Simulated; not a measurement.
# CuHg: a trial structure relaxed, part 3 of 3

Aim: relax CuHg from this start, CuPt (L1_1) type (R-3m, No. 166), and see where it ends.

DFT PBE, scalar-relativistic, plane waves, PAW. The steps go on from the part before.

## 4. Changing settings: spin_polarized true

File input.yaml:

```yaml
crystal:
  lattice:
    - [1.5511273729, 0.8955438063, 4.2383714335]
    - [-1.5511273729, 0.8955438063, 4.2383714335]
    - [0.0, -1.7910876126, 4.2383714335]
  atoms:
    - { symbol: Cu, position: [0.0, 0.0, 0.0] }
    - { symbol: Hg, position: [0.5, 0.5, 0.5] }
basis:
  ecutwfc: 420
kpoints:
  mp_grid: { grid: [24, 24, 24] }
hamiltonian:
  xc: pbe
scf:
  occupations: { method: gaussian, width: 0.1 }
output:
  forces: true
  eigenvalues: true
  stress: true
magnetization:
  spin_polarized: true
```

Command:

```bash
> dft run input.yaml --threads 1 --pin off --max-ram 2560MiB --backend cpu --events-out ev --progress --plain --runs-dir out
```

What it wrote, shortened:

```text
Warning: RAYON_NUM_THREADS=1 ignored (pool sized by the plan → 1); use --threads N
[...]
Pseudopotentials: kind: paw
Pseudopotential: Cu, paw, valence charge 19, recommended cutoff 420 eV (normal), Cu.paw
Pseudopotential: Hg, paw, valence charge 20, recommended cutoff 420 eV (normal), Hg.paw
Functional definition: PBE
[...]
Crystal: 2 atoms, lattice volume = 35.325 Å³
[...]
Entropy (-TS):   -0.002628 eV (-1.314 meV/atom)
Fermi energy:    15.828097 eV
[...]
--- Forces (eV/Å), atoms counted from 1 ---
  atom   1  Cu    -0.00000000     0.00000000     0.00000000
  atom   2  Hg    -0.00000000     0.00000000     0.00000000
[...]
--- Stress (GPa, compression-positive) ---
        0.030525      -0.000000       0.000000
        0.000000       0.030525      -0.000000
        0.000000      -0.000000       0.024961
  P = ⅓ Tr σ = 0.0287 GPa (0.287 kbar)
--- Band table (eV; the first three rows and the last of 2626) ---
[... band rows left out ...]
[...]
```

Wall time 1.8 min (1 thread of Arm Neoverse V1, shared host); peak memory 1.6 GiB.

| run | ending | energy change | pressure (GPa) | gap (eV) | force (eV/Å) | cycles | time |
| --- | --- | --- | --- | --- | --- | --- | --- |
| step 3 | converged | 0 | 0.0 | 0.00 | 0.00 | - | 7.6 min |
| variant | converged | 0.0 meV/atom | 0.0 | 0.00 | 0.00 | 14 | 1.8 min |


## 5. Results

This closing draws on all 3 parts. Changes of volume or cell count from the first structure of part 1.

Formation energies count from the elements, computed with the same settings in runs not shown here.

```
                          quantity                                                                        value
               cell (conventional)  a = 3.102 Å, b = 3.102 Å, c = 12.715 Å, α = 90.00°, β = 90.00°, γ = 120.00°
                       space group                                                               R-3m (No. 166)
                            volume                                                                17.66 Å³/atom
                   gap on the mesh                                                                 none (metal)
formation energy from the elements                                                               +0.257 eV/atom
```

The space group stayed R-3m, and from the first guess the volume went from 18.36 to 17.66 Å³/atom. The formation energy of +0.26 eV/atom is positive, so the elements lie lower than this structure; another structure of the compound can lie lower. The runs treat Hg without spin-orbit coupling.
